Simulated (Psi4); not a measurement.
**U-wB97X-D/def2-SVP run of CH4AlO2 (SMILES C[O][Al][OH])**

Aim: the vertical doublet–quartet gap of CH4AlO2 at U-wB97X-D/def2-SVP, from 2 runs. The job is set up through a Python script.

The calculation is run with Psi4 1.11.

## Step 1: The structure to begin with

The species is CH4AlO2 (8 atoms), meant as a doublet with charge 0. SMILES: `C[O][Al][OH]`. The coordinates come from a PBE0-D4/def2-TZVP relaxation. This is one conformer, not always the lowest.

Bond lengths: C1–O2 1.394 Å, O2–Al3 1.683 Å, Al3–O4 1.701 Å, C1–H5 1.097 Å, C1–H6 1.095 Å, C1–H7 1.095 Å, O4–H8 0.956 Å. Angles: C1–O2–Al3 139.7°, O2–Al3–O4 116.5°, O2–C1–H5 112.7°, O2–C1–H6 110.1°, O2–C1–H7 110.0°, Al3–O4–H8 121.5°, H5–C1–H6 108.0°, H5–C1–H7 108.0°, H6–C1–H7 107.9°.

## Step 2: The energy at U-wB97X-D/def2-SVP

Contents of job.py:

```python
import psi4

psi4.set_memory('1600 MB')
psi4.set_num_threads(1)
psi4.core.set_output_file('ch4alo2.out', False)

mol = psi4.geometry("""
0 2
C      0.55312284     2.58117691    -1.26592753
O     -0.06765220     0.53384763     0.27268748
Al    -0.11829686    -2.64486068     0.17574453
O     -1.13742615    -4.14209069     2.83062076
H      1.24948691     1.99989716    -3.12919749
H     -1.10624567     3.78398759    -1.55108720
H      2.02200695     3.72559505    -0.36377228
H     -1.22132999    -5.94507839     2.92567399
units bohr
symmetry c1
""")

options = {'basis': 'def2-SVP', 'reference': 'uks', 'puream': True, 'scf_type': 'pk', 'dft_radial_points': 99, 'dft_spherical_points': 590, 'maxiter': 100}
psi4.set_options(options)

energy_value = psi4.energy("WB97X-D")
print('E =', round(energy_value, 9))
for k, v in sorted(psi4.core.scalar_variables().items()):
    print(f'{k:45s} {v:18.10f}')
```

Command:

```console
python job.py
```

ch4alo2.out:

```text
[...]
  Running in c1 symmetry.
[...]
  Nuclear repulsion =  149.181418761736637
[...]
  Multiplicity = 2
[...]
  Nalpha       = 20
  Nbeta        = 19
[...]
    Number of basis functions: 80
[...]
   @UKS iter   1:  -432.81098771917772   -6.78227e-01   1.11067e-02 ADIIS/DIIS
[...]
   @UKS iter   9:  -433.14345218379464   -2.34264e-07   8.09559e-07 DIIS
[...]
   @S^2 Observed:                7.518140725E-01
[...]
    Orbital Energies [Eh]
    ---------------------
    Alpha Occupied:
       1A    -56.181037     2A    -19.235754     3A    -19.234973
       4A    -10.338879     5A     -4.253798     6A     -2.797383
       7A     -2.796031     8A     -2.792511     9A     -1.076784
      10A     -1.053705    11A     -0.759389    12A     -0.589404
      13A     -0.552947    14A     -0.527245    15A     -0.521509
      16A     -0.439851    17A     -0.405598    18A     -0.381291
      19A     -0.363201    20A     -0.273007
    Alpha Virtual:
      21A      0.055252    22A      0.113515    23A      0.136288
      24A      0.174090    25A      0.205999    26A      0.226057
[...]
  @UKS Final Energy:  -433.14345218379464
   => Energetics <=
    Nuclear Repulsion Energy =            149.1814187617366372
    One-Electron Energy =                -895.1589894788036190
    Two-Electron Energy =                 343.1291456922642169
    DFT Exchange-Correlation Energy =     -30.2933860695364920
    Empirical Dispersion Energy =          -0.0016410894553337
    VV10 Nonlocal Energy =                  0.0000000000000000
    Total Energy =                       -433.1434521837946363
  UHF NO Occupations:
  HONO-2 :   18  A 1.9998068
  HONO-1 :   19  A 1.9994803
[...]
 Multipole Moments:
 ------------------------------------------------------------------------------------
     Multipole            Electronic (a.u.)      Nuclear  (a.u.)        Total (a.u.)
 ------------------------------------------------------------------------------------
 L = 1.  Multiply by 2.5417464519 to convert [e a0] to [Debye]
 Dipole X            :         -0.5974709            0.8205467            0.2230758
 Dipole Y            :         -5.2922942            4.9455392           -0.3467550
 Dipole Z            :          1.2372108           -1.8696356           -0.6324248
 Magnitude           :                                                    0.7549589
[...]
```

Standard output:

```text
E = -433.143452184
CURRENT ENERGY                                   -433.1434521838
CURRENT REFERENCE ENERGY                         -433.1434521838
DD SOLVATION ENERGY                                 0.0000000000
DFT FUNCTIONAL TOTAL ENERGY                      -433.1418110943
DFT TOTAL ENERGY                                 -433.1434521838
DFT VV10 ENERGY                                     0.0000000000
DFT XC ENERGY                                     -30.2933860695
DISPERSION CORRECTION ENERGY                       -0.0016410895
GRID ELECTRONS ALPHA                               20.0000002767
GRID ELECTRONS BETA                                19.0000001853
GRID ELECTRONS TOTAL                               39.0000004620
NUCLEAR REPULSION ENERGY                          149.1814187617
ONE-ELECTRON ENERGY                              -895.1589894788
PCM POLARIZATION ENERGY                             0.0000000000
PE ENERGY                                           0.0000000000
SCF ITERATION ENERGY                             -433.1434521838
SCF ITERATIONS                                      9.0000000000
SCF TOTAL ENERGY                                 -433.1434521838
TWO-ELECTRON ENERGY                               343.1291456923
WB97X-D DISPERSION CORRECTION ENERGY               -0.0016410895
XC GRID RADIAL POINTS                              99.0000000000
XC GRID SPHERICAL POINTS                          590.0000000000
XC GRID TOTAL POINTS                           445902.0000000000
```

It took 11 s on 1 thread of Intel Xeon 6975P-C (Granite Rapids), shared host; peak memory 1.1 GiB.

## Step 3: The quartet

Contents of calc.py:

```python
import psi4

psi4.set_memory(1600000000)
psi4.set_num_threads(1)
psi4.core.set_output_file('output.dat', False)

molecule = psi4.geometry("""
0 4
C      0.55312284     2.58117691    -1.26592753
O     -0.06765220     0.53384763     0.27268748
Al    -0.11829686    -2.64486068     0.17574453
O     -1.13742615    -4.14209069     2.83062076
H      1.24948691     1.99989716    -3.12919749
H     -1.10624567     3.78398759    -1.55108720
H      2.02200695     3.72559505    -0.36377228
H     -1.22132999    -5.94507839     2.92567399
units bohr
symmetry c1
""")

psi4.set_options(dict(reference='uks', puream=True, scf_type='pk', dft_radial_points=99, dft_spherical_points=590, maxiter=100))

e_tot, wfn = psi4.energy('wb97x-d/def2-SVP', return_wfn=True)
print(f'wb97x-d/def2-SVP energy: {e_tot:.10f} Eh')
```

Command:

```console
python calc.py
```

output.dat:

```text
[...]
  Running in c1 symmetry.
[...]
  Nuclear repulsion =  149.181418761736637
[...]
  Multiplicity = 4
[...]
  Nalpha       = 21
  Nbeta        = 18
[...]
    Number of basis functions: 80
[...]
   @UKS iter   1:  -432.63125240413279   -4.98492e-01   9.65892e-03 ADIIS/DIIS
[...]
   @UKS iter  13:  -432.90940579217516   -4.16435e-08   1.81514e-07 DIIS
[...]
   @S^2 Observed:                3.755241407E+00
[...]
    Orbital Energies [Eh]
    ---------------------
    Alpha Occupied:
       1A    -56.152501     2A    -19.370035     3A    -19.268538
       4A    -10.407320     5A     -4.229956     6A     -2.773815
       7A     -2.771194     8A     -2.770121     9A     -1.198756
      10A     -1.087536    11A     -0.840095    12A     -0.656822
      13A     -0.631297    14A     -0.609151    15A     -0.593458
      16A     -0.492971    17A     -0.473820    18A     -0.455686
      19A     -0.450898    20A     -0.272393    21A     -0.138292
    Alpha Virtual:
      22A      0.103852    23A      0.109073    24A      0.145119
      25A      0.178379    26A      0.183647    27A      0.212569
[...]
  @UKS Final Energy:  -432.90940579217516
   => Energetics <=
    Nuclear Repulsion Energy =            149.1814187617366372
    One-Electron Energy =                -893.5269345490569322
    Two-Electron Energy =                 341.6467072081690048
    DFT Exchange-Correlation Energy =     -30.2089561235685125
    Empirical Dispersion Energy =          -0.0016410894553337
    VV10 Nonlocal Energy =                  0.0000000000000000
    Total Energy =                       -432.9094057921751642
  UHF NO Occupations:
  HONO-2 :   19  A 1.0000000
  HONO-1 :   20  A 1.0000000
[...]
 Multipole Moments:
 ------------------------------------------------------------------------------------
     Multipole            Electronic (a.u.)      Nuclear  (a.u.)        Total (a.u.)
 ------------------------------------------------------------------------------------
 L = 1.  Multiply by 2.5417464519 to convert [e a0] to [Debye]
 Dipole X            :         -0.6403399            0.8205467            0.1802068
 Dipole Y            :         -3.6222585            4.9455392            1.3232807
 Dipole Z            :          1.4737165           -1.8696356           -0.3959190
 Magnitude           :                                                    1.3929459
[...]
```

On the terminal:

```text
wb97x-d/def2-SVP energy: -432.9094057922 Eh
```

Run time: 15 s. Hardware: 1 thread of Intel Xeon 6975P-C (Granite Rapids), shared host; peak memory 1.1 GiB.

## Step 4: Outcome

At U-wB97X-D/def2-SVP:

| quantity | value |
| --- | --- |
| doublet: total energy | -433.14345 Eh |
| doublet: dipole moment | 1.92 D |
| doublet: HOMO energy (highest over α and β) | -7.43 eV |
| doublet: LUMO energy (lowest over α and β) | -1.33 eV |
| doublet: dispersion energy | -4.31 kJ/mol |
| doublet: ⟨S²⟩ | 0.752 |
| quartet: total energy | -432.90941 Eh |
| quartet: dipole moment | 3.54 D |
| quartet: HOMO energy (highest over α and β) | -3.76 eV |
| quartet: dispersion energy | -4.31 kJ/mol |
| quartet: ⟨S²⟩ | 3.755 |
| vertical energy of the quartet above the doublet | 6.369 eV |

In words: At this shape the quartet lies 6.37 eV (147 kcal/mol) above the doublet.
